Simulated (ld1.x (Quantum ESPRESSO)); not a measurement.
# Samarium: generating and testing a PAW potential, part 2 of 2

Aim: build the potential from the settings below, then test how well it stands in for the atom: other configurations, scattering, ghost states and the plane-wave cutoff that it needs.

ld1.x (Quantum ESPRESSO) 7.5; PBEsol, scalar-relativistic. Step numbers count through all parts.

## 3. Configuration tests

Input file Sm.test.in:

```
 &input
   title='Sm', zed=62., rel=1, dft='PBESOL', iswitch=2,
   config='[Xe] 4f6 5d0 6s0 6p0'
 /
 &test
   file_pseudo='Sm.UPF', nconf=8,
   configts(1)='4f6 5s2 5p6 5d0 6s0 6p0',
   configts(2)='4f6 5s2 5p6 5d0 6s2 6p0',
   configts(3)='4f6 5s2 5p6 5d0 6s1 6p0',
   configts(4)='4f5 5s2 5p6 5d0 6s0 6p0',
   configts(5)='4f6 5s1 5p6 5d0 6s2 6p0',
   configts(6)='4f5 5s2 5p6 5d0 6s2 6p0',
   configts(7)='4f7 5s2 5p6 5d0 6s0 6p0',
   configts(8)='4f6 5s2 5p5 5d0 6s2 6p0'
 /
```

Started as:

```
ld1.x < Sm.test.in > Sm.test.out
```

Sm.test.out, the pseudopotential blocks, each with the warnings that came before it, cut to the lines that bear on the results:

```text
     ---------------------- Testing the pseudopotential ----------------------

     Sm
     scalar relativistic calculation

     atomic number is 62.00   valence charge is 16.00
     dft =SLA  PW   PSX  PSC   lsd =0 sic =0 latt =0  beta=0.20 tr2=1.0E-14
     mesh =1259 r(mesh) =  99.27220 xmin = -7.00 dx = 0.01250

     n l     nl             e AE (Ry)        e PS (Ry)    De AE-PS (Ry)
     4 3     4F   1( 6.00)       -1.15663       -1.15663        0.00000
     1 0     5S   1( 2.00)       -4.16597       -4.16598        0.00000
     2 1     5P   1( 6.00)       -2.68645       -2.68645        0.00000
     3 2     5D   1( 0.00)       -0.99661       -0.99661        0.00000
     2 0     6S   1( 0.00)       -1.00026       -1.00027        0.00000
     3 1     6P   1( 0.00)       -0.70976       -0.70977        0.00000

     eps = 6.6E-15  iter =  7

     Etot =  -20845.827766 Ry,  -10422.913883 Ha, -283621.935477 eV
     Etotps =  -595.235145 Ry,    -297.617573 Ha,   -8098.586721 eV

     Ekin =     315.092253 Ry,     157.546127 Ha,    4287.048501 eV
     Encl =    -582.070549 Ry,    -291.035274 Ha,   -7919.473262 eV
     Ehrt =     134.309235 Ry,      67.154618 Ha,    1827.370241 eV
     Ecxc =    -462.566085 Ry,    -231.283042 Ha,   -6293.532201 eV
     (Ecc =     -84.921822 Ry,     -42.460911 Ha,   -1155.420252 eV)

     ---------------------- End of pseudopotential test ----------------------

     BEWARE! Errors in PS-KS equations
     Warning: n=1, l=0 expected 0 nodes, found 1
     Warning: n=2, l=0 expected 1 nodes, found 2
     Warning: n=2, l=1 expected 0 nodes, found 1
     ---------------------- Testing the pseudopotential ----------------------

     Sm
     [...]
     n l     nl             e AE (Ry)        e PS (Ry)    De AE-PS (Ry)
     4 3     4F   1( 6.00)       -0.18435       -0.00020       -0.18415  !
     1 0     5S   1( 2.00)       -3.18243       -0.14319       -3.03924  !
     2 1     5P   1( 6.00)       -1.70850       -0.02119       -1.68731  !
     3 2     5D   1( 0.00)       -0.12488       -0.12488        0.00000
     2 0     6S   1( 2.00)       -0.26463       -0.02382       -0.24081  !
     3 1     6P   1( 0.00)       -0.08758       -0.08758        0.00000

     eps = 1.8E-15  iter = 39

     Etot =  -20847.073605 Ry,  -10423.536802 Ha, -283638.885978 eV
     Etotps =  -433.145782 Ry,    -216.572891 Ha,   -5893.248583 eV
     dEtot_ae =      -1.245839 Ry
     dEtot_ps =     162.089364 Ry,   Delta E=    -163.335202 Ry

     [...]
     ---------------------- End of pseudopotential test ----------------------
```

7 tests gave no usable energy difference (4f6 5s2 5p6 5d0 6s2 6p0; 4f6 5s2 5p6 5d0 6s1 6p0; 4f5 5s2 5p6 5d0 6s0 6p0; 4f6 5s1 5p6 5d0 6s2 6p0; others); the test run stopped with "negative rho".

## 4. Does it scatter like the atom?

Taken from the files of the generation run. The phase is arctan(r·u′/u) with u = r·R, unwrapped, with energies in Ry. A pole is an energy at which the radial function vanishes at the test radius. The pseudo phase is shifted by a multiple of π to meet the all-electron one at the reference energy. Levels narrower than the energy grid can be missing from the poles. The last column is the largest difference on the grid between −1 and +1 Ry.

| channel | radius (bohr) | reference (Ry) | poles AE | poles PS | window around the reference with phases within 0.05 rad (Ry) | largest difference near zero (rad) |
| --- | --- | --- | --- | --- | --- | --- |
| s | 3.73 | -1.00 | -4.17, -0.02, 4.61 | -4.17, -0.06, 1.56 | below 0.5 | 0.137 |
| p | 3.73 | -0.71 | -2.66, 0.83 | -2.66, 0.62, 2.84 | below 0.8 | 0.046 |
| d | 3.73 | -1.00 | -0.75, 2.42 | -1.19, -0.75, 3.04 | -1.2 to 0.3 | 0.258 |
| f | 3.73 | -1.16 | -1.14, 1.23, 4.79 | -1.14, 1.22, 4.81 | the whole range | 0.000 |

Phases (rad) along the scan:

| E (Ry) | d AE | d PS | p AE | p PS |
| --- | --- | --- | --- | --- |
| -6.00 | 1.452 | 4.594 | 1.448 | 1.448 |
| -5.48 | 1.446 | 4.587 | 1.441 | 1.441 |
| -4.96 | 1.438 | 4.580 | 1.432 | 1.432 |
| -4.44 | 1.429 | 4.570 | 1.421 | 1.420 |
| -3.92 | 1.417 | 4.558 | 1.405 | 1.405 |
| -3.40 | 1.401 | 4.542 | 1.382 | 1.382 |
| -2.88 | 1.379 | 4.520 | 1.311 | 1.310 |
| -2.36 | 1.345 | 4.485 | -1.768 | -1.770 |
| -1.84 | 1.276 | 4.415 | -1.846 | -1.847 |
| -1.32 | 0.973 | 4.106 | -1.981 | -1.983 |
| -0.80 | -1.522 | -1.522 | -2.524 | -2.524 |
| -0.28 | -1.792 | -1.790 | -4.201 | -4.212 |
| 0.24 | -2.112 | -2.086 | -4.580 | -4.601 |
| 0.76 | -3.735 | -3.477 | -4.701 | -4.747 |
| 1.28 | -4.468 | -4.387 | -4.777 | -4.953 |
| 1.80 | -4.625 | -4.572 | -4.856 | -7.391 |
| 2.32 | -4.701 | -4.651 | -4.996 | -7.771 |
| 2.84 | -4.757 | -4.698 | -5.593 | -7.854 |
| 3.36 | -4.817 | -4.733 | -7.348 | -7.910 |
| 3.88 | -4.913 | -4.765 | -7.660 | -7.970 |
| 4.40 | -5.213 | -4.797 | -7.755 | -8.074 |
| 4.92 | -7.070 | -4.837 | -7.806 | -8.457 |

## 5. Cutoff and ghost test in a Bessel basis

This step uses the generator's waves and projectors in a separate script. Basis: spherical Bessel functions vanishing at 20 bohr, q² up to the cutoff; potential fixed at the reference.

All-electron valence levels (Ry): 5s -4.1660, 6s -1.0003, 5p -2.6864, 6p -0.7098, 5d -0.9966, 4f -1.1566. The lowest levels of each channel (Ry) by cutoff; the last column sums, over occupied levels, occupation times the distance from the level at 400 Ry. A positive value at high cutoff is not a bound level.

| cutoff (Ry) | s #1 | s #2 | p #1 | p #2 | d #1 | d #2 | f #1 | Σ f·Δε (mRy) |
| --- | --- | --- | --- | --- | --- | --- | --- | --- |
| 8 | -4.1653 | -0.9754 | -2.6862 | -0.7097 | -0.9963 | -0.3790 | -0.2984 | 5153.1 |
| 12 | -4.1658 | -0.9973 | -2.6864 | -0.7098 | -0.9965 | -0.5139 | -0.3015 | 5132.0 |
| 18 | -4.1659 | -1.0001 | -2.6864 | -0.7098 | -1.0778 | -0.9966 | -0.3063 | 5102.5 |
| 30 | -4.1660 | -1.0003 | -2.6864 | -0.7098 | -1.1697 | -0.9966 | -0.4350 | 4329.9 |
| 40 | -4.1660 | -1.0003 | -2.6864 | -0.7098 | -1.1787 | -0.9966 | -0.9256 | 1386.2 |
| 50 | -4.1660 | -1.0003 | -2.6864 | -0.7098 | -1.1803 | -0.9966 | -1.1232 | 200.7 |
| 60 | -4.1660 | -1.0003 | -2.6864 | -0.7098 | -1.1804 | -0.9966 | -1.1526 | 24.7 |
| 70 | -4.1660 | -1.0003 | -2.6864 | -0.7098 | -1.1805 | -0.9966 | -1.1554 | 7.6 |
| 90 | -4.1660 | -1.0003 | -2.6864 | -0.7098 | -1.1805 | -0.9966 | -1.1560 | 4.0 |
| 110 | -4.1660 | -1.0003 | -2.6864 | -0.7098 | -1.1805 | -0.9966 | -1.1565 | 0.8 |
| 140 | -4.1660 | -1.0003 | -2.6864 | -0.7098 | -1.1805 | -0.9966 | -1.1566 | 0.5 |
| 400 | -4.1660 | -1.0003 | -2.6864 | -0.7098 | -1.1805 | -0.9966 | -1.1567 | 0.0 |

The sum stays within 10 mRy from 70 Ry and within 1 mRy from 110 Ry. The sum leaves out empty levels, which can need more. Ghost test: ghost state, bound below the all-electron valence or empty levels of the same l: d at -16.1 eV.

## 6. Outcome

What follows sums up all 2 parts.

| quantity | value |
| --- | --- |
| cutoffs for 10 and 1 mRy, occupied levels | 70 Ry and 110 Ry |
| bound ghosts | d at -16.06 eV |
| configuration tests | no usable energy difference |
| largest phase difference near zero energy, channels read | 0.258 rad |
| lowest eigenvalue of the overlap (Bessel basis) | 0.022 (s) |

**Reading.** It has a bound ghost (d), a state that the atom doesn't have, and that rules the file out. The test run broke off, so later configurations gave nothing; no test gave an energy difference. It counts as of middling hardness, with 70 Ry needed at the looser tolerance. The slowest occupied level is 4f: taken alone it needs 90 Ry to come within 1 mRy, against 8 Ry for 5s. Near zero energy the largest phase difference among the channels read is 0.26 rad, in the d channel. In the s channel the atom's pole at 4.61 Ry sits lower, at 1.56 Ry, in the pseudo curve. The pseudo curves have a pole with no partner nearby in the atom's: d at -1.19 Ry. These are tests on the free atom; a crystal test is still owed.

Timing: the calculation behind this took 4 s (wall time) on one thread of Intel Xeon Platinum 8488C. The machine was shared with other jobs.
